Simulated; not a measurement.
Consider vertical spin-state energies of CH5ClOSSn, SMILES C[O][SnH]([SH])[Cl] (the Python package of the program (0.2.0)).

`ch5clossn_spin.py`
```python
"""Vertical spin-state energies of CH5ClOSSn."""

import dft
from ase import Atoms

SETTINGS = {
    "basis": "def2-SVPD",
    "functional": "B3LYP",
}

atoms = Atoms(["C", "O", "Sn", "S", "Cl", "H", "H", "H", "H", "H"], positions=[
    [-1.1563, 0.2268, 0.9271],
    [-0.0917, 1.1132, 0.8562],
    [1.0507, 0.4665, -0.633],
    [1.849, -1.7987, -0.1902],
    [-0.0778, 0.5505, -2.6829],
    [-1.7722, 0.3131, -0.0416],
    [-0.8738, -0.7658, 1.1666],
    [-1.8405, 0.6461, 1.7136],
    [2.5057, 1.5034, -0.6751],
    [0.49, -2.3062, -0.4377],
])
geometry = dft.Crystal.molecule_from_ase(atoms)

setup = (
    geometry.calculation()
    .basis(gaussian=SETTINGS["basis"])
    .functional(SETTINGS["functional"])
    .accuracy("medium")
)
found = {}
for unpaired in [0, 2]:
    r = setup.spin("collinear", total=unpaired).run(threads=1, backend="cpu").report
    s = unpaired / 2
    found[unpaired] = r["free_energy_ev"]
    print(f"2S+1 = {unpaired + 1}: E = {found[unpaired]:.5f} eV, <S^2> = {abs(r['mean_field']['state']['spin_squared']):.3f} (pure state {s * (s + 1):.2f})")
lowest = min(found, key=found.get)
for unpaired, e in found.items():
    print(f"multiplicity {unpaired + 1}: {(e - found[lowest]):.3f} eV above the lowest")
```

Which spin state is lowest at this geometry, and how far above lie the others?

In order: multiplicity 1 (+0.00 eV) and multiplicity 3 (+4.08 eV), all at the one geometry.

The run itself:

Running `python ch5clossn_spin.py` prints:
```text
2S+1 = 1: E = -32349.94392 eV, <S^2> = 0.000 (pure state 0.00)
2S+1 = 3: E = -32345.86658 eV, <S^2> = 2.011 (pure state 2.00)
multiplicity 1: 0.000 eV above the lowest
multiplicity 3: 4.077 eV above the lowest
```

The settings weren't tested for convergence. The geometry is a force-field or estimated start, not a minimum of this method, and the basis set is short of its limit. All parts are taken at fixed geometry, without zero-point energy. def2 sets replace the cores of elements past krypton by effective core potentials. b3lyp holds the VWN-RPA fit, as in Gaussian; the form of ORCA and Turbomole is b3lyp5. Spin-orbit coupling, which mixes and shifts the spin states of heavy atoms, is left out. Hardware and time: 78 s on 1 thread of Intel(R) Xeon(R) 6975P-C (Granite Rapids), on a shared host, peak memory 1.2 GiB.
